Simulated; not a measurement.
# MoW4: a trial structure relaxed, part 2 of 2

Where does this trial cell of MoW4 go when cell and atoms are let free?

DFT PBE, scalar-relativistic, plane waves, PAW.

## (5) Full relaxation

The end of the coarse run is made exact in the group found at a tolerance of 0.06 Å and reduced to its primitive cell.

The input, input.yaml:

```yaml
crystal:
  lattice:
    - [-3.182951183, 3.182951183, 2.0173698749]
    - [3.182951183, -3.182951183, 2.0173698749]
    - [3.182951183, 3.182951183, -2.0173698749]
  atoms:
    - { symbol: Mo, position: [0.5, 0.5, 0.0] }
    - { symbol: W, position: [0.0996219944, 0.7003698325, 0.7999918269] }
    - { symbol: W, position: [0.7003698325, 0.9003780056, 0.6007478381] }
    - { symbol: W, position: [0.2996301675, 0.0996219944, 0.3992521619] }
    - { symbol: W, position: [0.9003780056, 0.2996301675, 0.2000081731] }
basis:
  ecutwfc: 420
kpoints:
  mp_grid: { grid: [12, 12, 12] }
hamiltonian:
  xc: pbe
scf:
  occupations: { method: gaussian, width: 0.1 }
output:
  forces: true
  stress: true
  eigenvalues: true
  write_density: true
  write_potential: true
  elf: true
  volumetric_format: npy
relax:
  adjacent_minimum: "off"
  f_tol: 0.01
  max_steps: 80
  cell: { stress_tol: 0.05 }
```

On the command line:

```console
> dft run input.yaml --threads 1 --pin off --max-ram 2560MiB --backend cpu --events-out ev --progress --plain --runs-dir out
```

The log of the run:

```text
Warning: RAYON_NUM_THREADS=1 ignored (pool sized by the plan → 1); use --threads N
Engine: dft, x86_64-unknown-linux-gnu
Pseudopotentials: kind: paw
Pseudopotential: Mo, paw, valence charge 14, recommended cutoff 420 eV (normal), Mo.paw
Pseudopotential: W, paw, valence charge 14, recommended cutoff 420 eV (normal), W.paw
Functional definition: PBE
  parameter kappa = 0.804
  parameter beta = 0.06672455060314922
  exchange = pbe_x(kappa = kappa, mu = beta*pi^2/3)
  correlation = pbe_c(beta = beta)
Crystal: 5 atoms, lattice volume = 81.753 Å³
Basis set: ecut = 420 eV, 1599 PW (Γ), exchange–correlation on 72×72×72 points (8 copies of the dense FFT grid, shifted against one another)
Bands: 42, of which v1, the nominal top of the filled ones, is band 35 counted from 1 (34 counted from 0)
Symmetry: 8 space group operations
Space group: I4/m (ITA 87), of the structure as read, at distance tolerance 4.3e-5 Å
k-points: 242 of 1728
Non-local potential: Mo, projectors of the file, l = 0: 3, l = 1: 2, l = 2: 2, l = 3: 1
Non-local potential: W, projectors of the file, l = 0: 3, l = 1: 2, l = 2: 2, l = 3: 1
PAW form: soft (Blöchl's): semilocal exchange-correlation on the pseudo side does not see the compensation charge
PAW one-centre angular grid: Mo, 590 points (default); XC on 64 Gauss nodes
PAW one-centre angular grid: W, 590 points (default); XC on 64 Gauss nodes
Initial density: superposition of atomic densities (neutral atoms: chi_scale 0, normalization atom), corrected by the library's trained network
Initial wavefunctions: pseudopotential atomic-orbital guess
Functional: x = pbe(κ = 0.804, μ = 0.2195149727645171), c = pbe(β = 0.06672455060314922)
SCF iter   1: F=—  HF=-46492.965665 eV  |F-HF|=—  |Δ(HF+E_count)|=         —  Δρ=4.07e-3  dr2=1.84e-2  ethr=1.77e-3  ⟨swp⟩=4.4  Hψ=38149  notcnv=0
preconditioner: auto → Kerker (q_TF=auto, 2.659 Å⁻¹)  [metal: Δε(μ)=0.003 eV  Ē_g=4.214 eV  σ=0.100 eV  W_gap=0.01  n_scr=16 (ndim 8)  ℏωp=22.5 eV  f_vac=0.000  D(μ)=6.45/eV (n_scr^D=70)]
SCF iter   2: F=—  HF=-46492.962718 eV  |F-HF|=—  |Δ(HF+E_count)|=   2.95e-3  Δρ=2.12e-3  dr2=4.08e-3  ethr=2.63e-5  ⟨swp⟩=1.1  Hψ=12118  notcnv=0
SCF iter   3: F=—  HF=-46492.961984 eV  |F-HF|=—  |Δ(HF+E_count)|=   7.34e-4  Δρ=3.66e-4  dr2=7.81e-5  ethr=5.82e-6  ⟨swp⟩=2.0  Hψ=13180  notcnv=0
SCF iter   4: F=—  HF=-46492.961970 eV  |F-HF|=—  |Δ(HF+E_count)|=   1.42e-5  Δρ=4.46e-5  dr2=1.76e-6  ethr=1.12e-7  ⟨swp⟩=2.0  Hψ=13256  notcnv=0
iter 5 did not close the SCF: its close was put off for the readings that it lacked (scf_convergence_deferred on its scf_iter line)
SCF iter   5: F=-46492.961970 eV  HF=-46492.961970 eV  |F-HF|=2.44e-8  |Δ(HF+E_count)|=   1.28e-7  Δρ=1.18e-5  dr2=9.87e-8  ethr=2.52e-9  ⟨swp⟩=2.0  Hψ=13394  notcnv=0
SCF iter   6: F=-46492.961970 eV  HF=-46492.961970 eV  |F-HF|=1.09e-9  |Δ(HF+E_count)|=   1.31e-8  Δρ=2.17e-6  dr2=3.65e-9  ethr=1.41e-10  ⟨swp⟩=9.6  Hψ=64017  notcnv=0
SCF 1 converged in 6 iterations: F = -46492.961970 eV  dr2 = 3.65e-9
relax step   1: F+E_penalty+E_count = -46492.96196998 eV  Δ(F+E_penalty+E_count) = +0.000e0 eV  max|allowed force component| = 8.560e-3 eV/Å  Δτ_max = 0.0000 Å  P = +0.183 GPa  Ω = 81.753 Å³  (6 SCF iters, dr2 threshold 1.00e-7 eV, accepted)
[... from here on, the SCF cycles and remarks between the steps are left out ...]
relax step   2: F+E_penalty+E_count = -46492.96514640 eV  Δ(F+E_penalty+E_count) = -3.176e-3 eV  max|allowed force component| = 1.134e-2 eV/Å  Δτ_max = 0.0013 Å  P = -0.588 GPa  Ω = 81.990 Å³  energy of the carried Pulay correction = -8.787e-5 eV  (6 SCF iters, dr2 threshold 5.00e-7 eV, accepted)
relax step   3: F+E_penalty+E_count = -46493.01997492 eV  Δ(F+E_penalty+E_count) = -5.483e-2 eV  max|allowed force component| = 2.882e-2 eV/Å  Δτ_max = 0.0016 Å  P = +2.065 GPa  Ω = 81.217 Å³  energy of the carried Pulay correction = +2.002e-4 eV  (6 SCF iters, dr2 threshold 5.00e-7 eV, accepted)
relax step   4: F+E_penalty+E_count = -46493.22392464 eV  Δ(F+E_penalty+E_count) = -2.039e-1 eV  max|allowed force component| = 2.388e-2 eV/Å  Δτ_max = 0.0034 Å  P = -4.524 GPa  Ω = 83.256 Å³  energy of the carried Pulay correction = -5.552e-4 eV  (6 SCF iters, dr2 threshold 5.00e-7 eV, accepted)
relax step   5: F+E_penalty+E_count = -46493.31627085 eV  Δ(F+E_penalty+E_count) = -9.235e-2 eV  max|allowed force component| = 6.985e-2 eV/Å  Δτ_max = 0.0068 Å  P = +13.074 GPa  Ω = 78.663 Å³  energy of the carried Pulay correction = +1.171e-3 eV  (6 SCF iters, dr2 threshold 5.00e-7 eV, accepted)
relax step   6: F+E_penalty+E_count = -46493.36878545 eV  Δ(F+E_penalty+E_count) = -5.251e-2 eV  max|allowed force component| = 6.683e-2 eV/Å  Δτ_max = 0.0028 Å  P = -6.469 GPa  Ω = 84.296 Å³  energy of the carried Pulay correction = -9.339e-4 eV  (6 SCF iters, dr2 threshold 5.00e-7 eV, accepted)
relax step   7: F+E_penalty+E_count = -46493.43306327 eV  Δ(F+E_penalty+E_count) = -6.428e-2 eV  max|allowed force component| = 2.284e-2 eV/Å  Δτ_max = 0.0039 Å  P = -2.561 GPa  Ω = 82.793 Å³  energy of the carried Pulay correction = -3.859e-4 eV  (6 SCF iters, dr2 threshold 5.00e-7 eV, accepted)
relax step   8: F+E_penalty+E_count = -46493.45129499 eV  Δ(F+E_penalty+E_count) = -1.823e-2 eV  max|allowed force component| = 1.730e-2 eV/Å  Δτ_max = 0.0027 Å  P = -0.036 GPa  Ω = 82.097 Å³  energy of the carried Pulay correction = -1.289e-4 eV  (6 SCF iters, dr2 threshold 5.00e-7 eV, accepted)
relax step   9: F+E_penalty+E_count = -46493.45160781 eV  Δ(F+E_penalty+E_count) = -3.128e-4 eV  max|allowed force component| = 4.985e-3 eV/Å  Δτ_max = 0.0020 Å  P = -0.013 GPa  Ω = 82.096 Å³  energy of the carried Pulay correction = -1.285e-4 eV  (6 SCF iters, dr2 threshold 2.24e-7 eV, accepted)
relax step  10: F+E_penalty+E_count = -46493.45164014 eV  Δ(F+E_penalty+E_count) = -3.233e-5 eV  max|allowed force component| = 6.853e-4 eV/Å  Δτ_max = 0.0008 Å  P = -0.003 GPa  Ω = 82.095 Å³  energy of the carried Pulay correction = -1.284e-4 eV  (6 SCF iters, accepted)
relax step  11: F+E_penalty+E_count = -46493.45500625 eV  Δ(F+E_penalty+E_count) = -3.366e-3 eV  max|allowed force component| = 7.653e-4 eV/Å  Δτ_max = 0.0000 Å  P = +0.073 GPa  Ω = 82.095 Å³  stress off target by 2.31e-1 GPa  SCF on the basis re-selected at this cell (its energy is not comparable with the rows above)  (6 SCF iters)
relax step  12: F+E_penalty+E_count = -46493.45505555 eV  Δ(F+E_penalty+E_count) = -4.930e-5 eV  max|allowed force component| = 9.702e-4 eV/Å  Δτ_max = 0.0001 Å  P = +0.006 GPa  Ω = 82.121 Å³  energy of the carried Pulay correction = -1.075e-5 eV  (6 SCF iters, dr2 threshold 1.33e-7 eV, accepted)
relax step  13: F+E_penalty+E_count = -46493.45506764 eV  Δ(F+E_penalty+E_count) = -1.209e-5 eV  max|allowed force component| = 9.697e-4 eV/Å  Δτ_max = 0.0000 Å  P = +0.006 GPa  Ω = 82.121 Å³  stress off target by 7.70e-3 GPa  SCF on the basis re-selected at this cell (its energy is not comparable with the rows above)  (7 SCF iters)
basis re-selected at this cell: Δ(F+E_penalty+E_count) = -1.209e-5 eV, ΔP = +0.000 GPa vs the last step (what re-selecting the basis moved, of the pressure what is left beyond the Pulay correction that the steps carried, after the strain that the cell walked since its last selection, with what the two solves' SCF thresholds leave and, on support functions, any second-order correction that the steps lacked; it is no measure of the basis error at this ecutwfc). This SCF's stress stands 7.70e-3 GPa from its target on what of the cell is left free (relax.cell.stress_tol is 5.00e-2 GPa) and its largest allowed force component is 9.70e-4 eV/Å (relax.f_tol is 1.00e-2 eV/Å): within both
SCF converged after 7 iterations
Free energy (F): -46493.455068 eV
Harris-Foulkes:  -46493.455068 eV  (|F-HF|=1.46e-11)
Internal energy: -46493.436565 eV  (E = F + TS)
E sigma→0 (E₀):  -46493.445816 eV
Entropy (-TS):   -0.018503 eV (-3.701 meV/atom)
Fermi energy:    21.324055 eV
--- Per-component energies (eV) ---
  E_band       = -441.906151
  E_kinetic    = 2236.163545
  E_local      = -3338.320734  (includes V_loc(G=0)·N_el)
  E_nonlocal   = 145.568308
  E_hartree    = 1169.714057
  E_xc         = -1249.168051
  E_vxc        = -1181.458529  (∫ρ·V_xc dr)
  E_paw        = -37450.906291  (= ΣΔE_a)
  E_vpaw       = -643.286663  (= ΣTr[D̂ρ^β])
  E_aug_tail   = -0.000192  (compensation charges beyond the density's cutoff)
  E_ewald      = -8006.487206
  E_smearing   = -0.018503  (= −TS)
  E_closure    = -0.000000  (closes the sum)
  Σ components = -46493.455068   (vs F -46493.455068, Δ=0.00e0)
--- Forces (eV/Å), atoms counted from 1 ---
  atom   1  Mo    -0.00000000     0.00000000     0.00000000
  atom   2  W     -0.00096966     0.00040146    -0.00000000
  atom   3  W     -0.00040146    -0.00096966     0.00000000
  atom   4  W      0.00040146     0.00096966    -0.00000000
  atom   5  W      0.00096966    -0.00040146     0.00000000
  max |Σ_I F_I| component: 2.17e-19 eV/Å
--- Stress (GPa, compression-positive) ---
        0.004790      -0.000000      -0.000000
        0.000000       0.004790      -0.000000
       -0.000000      -0.000000       0.007697
  P = ⅓ Tr σ = 0.0058 GPa (0.058 kbar)
--- Band table (eV; the first three rows and the last of 242) ---
  k-point 0: bands = ["-52.7153", "-52.5989", "-52.5967", "-52.5967", "-39.6517", "-17.3718", "-17.3593", "-17.1145", "-17.1145", "-16.9749", "-16.9749", "-16.9664", "-16.7117", "-16.7009", "-16.6394", "-16.4308", "-16.4308", "-13.7295", "-13.7157", "-13.7157", "12.3751", "17.6690", "17.7463", "17.7463", "17.7504", "17.7634", "17.7634", "17.7810", "17.8459", "18.7309", "19.4899", "19.6024", "19.6024", "19.7852", "21.0977", "21.4439", "21.4439", "22.9104", "23.1573", "23.3386", "23.3386", "24.4185"]
[... 3 lines left out ...]
--- Relaxed structure (11 steps of the walk, 11 accepted, 2 SCFs on fresh bases) ---
  F+E_penalty+E_count = -46493.45506764 eV   max|allowed force component| = 9.697e-4 eV/Å   (the final SCF, on the basis selected at the relaxed cell)
  cell:  # Å, volume = 82.1208 Å³
    - [-2.9949596537460357, 2.9949596537460357, 2.2888168746085134]
    - [2.9949596537460357, -2.9949596537460357, 2.2888168746085134]
    - [2.9949596537460357, 2.9949596537460357, -2.2888168746085134]
  atoms:
    - { symbol: Mo, position: [0.5000000000000001, 0.5000000000000001, 3.342411870573035e-20] }
    - { symbol: W, position: [0.10162938411567672, 0.6994221230095055, 0.8010515071251822] }
    - { symbol: W, position: [0.6994221230095056, 0.8983706158843234, 0.5977927388938287] }
    - { symbol: W, position: [0.30057787699049443, 0.10162938411567671, 0.40220726110617117] }
    - { symbol: W, position: [0.8983706158843234, 0.30057787699049454, 0.1989484928748177] }
```

It took 10 min on 1 thread of AMD EPYC 7R43 (Zen 3), shared host; peak memory 0.88 GiB.

The steps of the relaxation:

| step | E - E(step 1) (eV/cell) | largest force component (eV/Å) | pressure (GPa) | volume (Å³) |
| --- | --- | --- | --- | --- |
| 1 | 0.0000 | 0.0086 | 0.18 | 81.75 |
| 2 | -0.0032 | 0.0113 | -0.59 | 81.99 |
| 3 | -0.0580 | 0.0288 | 2.07 | 81.22 |
| 4 | -0.2620 | 0.0239 | -4.52 | 83.26 |
| 5 | -0.3543 | 0.0699 | 13.07 | 78.66 |
| 6 | -0.4068 | 0.0668 | -6.47 | 84.30 |
| 7 | -0.4711 | 0.0228 | -2.56 | 82.79 |
| 8 | -0.4893 | 0.0173 | -0.04 | 82.10 |
| 9 | -0.4896 | 0.0050 | -0.01 | 82.10 |
| 10 | -0.4897 | 0.0007 | 0.00 | 82.10 |
| 11 | -0.4930 | 0.0008 | 0.07 | 82.10 |
| 12 | -0.4931 | 0.0010 | 0.01 | 82.12 |
| 13 | -0.4931 | 0.0010 | 0.01 | 82.12 |

Step 1 is the start. Steps 11, 13 each repeat the geometry before them on a plane-wave basis chosen anew, so the energy can jump there without any move.

Lengths and angles in the start's conventional setting:

|  | before | after | change |
| --- | --- | --- | --- |
| a (Å) | 6.366 | 5.990 | -5.9 % |
| b (Å) | 6.366 | 5.990 | -5.9 % |
| c (Å) | 4.035 | 4.578 | +13.5 % |
| volume (Å³/atom) | 16.35 | 16.42 | +0.4 % |
| shortest distance (Å) | 2.843 | 2.668 | -6.1 % |
| space group (0.01 Å) | I4/m | I4/m | same |

The run keeps the 8 symmetry operations of the start, so it could not have lowered the symmetry.

Axes a, b and c in the maps are those of this run's conventional cell (a, b, c = 5.990, 5.990, 4.578 Å).

Density in a lattice plane of the grid's cell (edges 5.99 and 5.99 Å, at 0.000 of the third edge), which holds Mo and W.

Ten even steps from ' ' (0.21 e/Å³) to '@' (6.42 e/Å³):
```
            ......        ..--**######==..      
                          ..==####**%%**::      
    ......                  --**%%##%%++::      
..--++++--..                ..--++++==::..      
==##%%%%##--                    ....          ..
++##****##==..                                ..
==########==..        ......                  ..
..==++++--..      ..::==++++::                  
  ......          ::**@@@@@@++::                
                  --##@@@@@@##--                
                  ::++@@@@@@**::          ......
..                  ::++++==::..      ..--++++==
==..                  ......        ..==########
++..                                ..==##****##
==..          ....                    --##%%%%##
..      ..::==++++--..                ..--++++--
        ::++%%##%%**--                  ......  
        ::**%%**####==..                        
        ..==######**--..        ......          
          ::==++==--..      ..--==++==::        
```
Columns run along the first of these edges and rows up along the second, over one cell in 24 and 20 even steps from the bottom left corner. Atoms in the plane (fractional): Mo at (0.50, 0.50), W at (0.70, 0.90), W at (0.90, 0.30), W at (0.10, 0.70), W at (0.30, 0.10).

ELF in the same plane.

Ten even steps from ' ' (0.04) to '@' (0.74):
```
++==========++==--::--======%%@@**++%%%%==..--==
--::::--==++==--::::--==::==%%%%::  ++@@**::--==
::::==++++==========++==::::**@@**==%%@@**--==--
**##%%@@%%++::::==++++==--::==%%@@%%%%**========
@@%%++++%%##::..--========----==++==::::--++==++
@@**    ##%%==::----::::::--====--::::::====::++
%%%%++++%%@@++--==::::--==++==----========--::--
**@@@@%%##++======++##%%@@@@##--::--==++++==::::
==++++==::::--====##@@%%##@@@@++::::============
++==--::::--==----##@@**--**@@##----==--::::--==
==============::::++@@@@##%%@@##====--::::==++++
**::::==++++==--::--##@@@@%%##++======++##%%@@@@
%%--::--========----==++==--::::==--++@@%%++++%%
@@++::====::::::--====--::::::----::==%%##    **
@@++==++--::::==++==----========--..::##%%++++%%
**========**%%%%@@%%==::--==++++==::::++%%@@%%##
::--==--**@@%%==**@@**::::==++==========++++==::
--==--::**@@++  ::%%%%==::==--::::--==++==--::::
++==--..==%%%%++**@@%%======--::--==++==========
++++--::--**@@@@%%##++==++==++##%%@@@@**--::--++
```
Columns run along the first of these edges and rows up along the second, over one cell in 24 and 20 even steps from the bottom left corner. Atoms in the plane (fractional): Mo at (0.50, 0.50), W at (0.70, 0.90), W at (0.90, 0.30), W at (0.10, 0.70), W at (0.30, 0.10).

Both are smooth fields of the valence electrons: close to the nuclei they are not physical.

Outside the cores ELF peaks at 0.57 between the atoms, 1.8 Å from W.

## (6) Changing settings: accuracy medium, ecutwfc left out

The input, input.yaml:

```yaml
crystal:
  lattice:
    - [-2.9949596537, 2.9949596537, 2.2888168746]
    - [2.9949596537, -2.9949596537, 2.2888168746]
    - [2.9949596537, 2.9949596537, -2.2888168746]
  atoms:
    - { symbol: Mo, position: [0.5, 0.5, 0.0] }
    - { symbol: W, position: [0.1016293841, 0.699422123, 0.8010515071] }
    - { symbol: W, position: [0.699422123, 0.8983706159, 0.5977927389] }
    - { symbol: W, position: [0.300577877, 0.1016293841, 0.4022072611] }
    - { symbol: W, position: [0.8983706159, 0.300577877, 0.1989484929] }
kpoints:
  mp_grid: { grid: [12, 12, 12] }
hamiltonian:
  xc: pbe
scf:
  occupations: { method: gaussian, width: 0.1 }
output:
  forces: true
  eigenvalues: true
  stress: true
accuracy: medium
```

On the command line:

```console
> dft run input.yaml --threads 1 --pin off --max-ram 2560MiB --backend cpu --events-out ev --progress --plain --runs-dir out
```

The log of the run, cut to the lines that bear on the results:

```text
Warning: RAYON_NUM_THREADS=1 ignored (pool sized by the plan → 1); use --threads N
[...]
Pseudopotentials: kind: paw
Pseudopotential: Mo, paw, valence charge 14, recommended cutoff 420 eV (normal), Mo.paw
Pseudopotential: W, paw, valence charge 14, recommended cutoff 420 eV (normal), W.paw
Functional definition: PBE
[...]
Crystal: 5 atoms, lattice volume = 82.121 Å³
[...]
  atom   2  W     -0.00099717     0.00040867     0.00000000
  atom   3  W     -0.00040867    -0.00099717    -0.00000000
  atom   4  W      0.00040867     0.00099717     0.00000000
  atom   5  W      0.00099717    -0.00040867     0.00000000
[...]
--- Stress (GPa, compression-positive) ---
        0.004797      -0.000000       0.000000
        0.000000       0.004797       0.000000
        0.000000       0.000000       0.007678
  P = ⅓ Tr σ = 0.0058 GPa (0.058 kbar)
--- Band table (eV; the first three rows and the last of 242) ---
[...]
```

Wall time 37 s (1 thread of AMD EPYC 7R43 (Zen 3), shared host); peak memory 0.84 GiB.

```tsv
run	ending	energy change	pressure (GPa)	gap (eV)	force (eV/Å)	cycles	time
step 5	converged	0	0.0	0.00	0.00	-	10 min
variant	converged	0.0 meV/atom	0.0	0.00	0.00	6	37 s
```

The changed input (accuracy level) leaves the energy the same to the digits printed.

## (7) Results

This closing draws on all 2 parts. Changes of volume or cell count from the first structure of part 1.

| quantity | value |
| --- | --- |
| symmetry at the end (tolerance 0.05 Å) | space group I4/m (No. 87) |
| conventional cell | a = 5.990 Å, b = 5.990 Å, c = 4.578 Å, α = 90.00°, β = 90.00°, γ = 90.00° |
| volume | 16.42 Å³/atom |
| energy over the elements | +0.38 eV/atom |
| gap on the mesh | none (metal) |

In words: The space group I4/m (No. 87) is kept, and the volume per atom shrinks by 5.9 % from the first guess. The formation energy is positive, so the separate elements lie lower. No finished test with a distortion of lower symmetry is shown, so the end may be a saddle point. The runs treat W without spin-orbit coupling. Other magnetic orders were not searched.
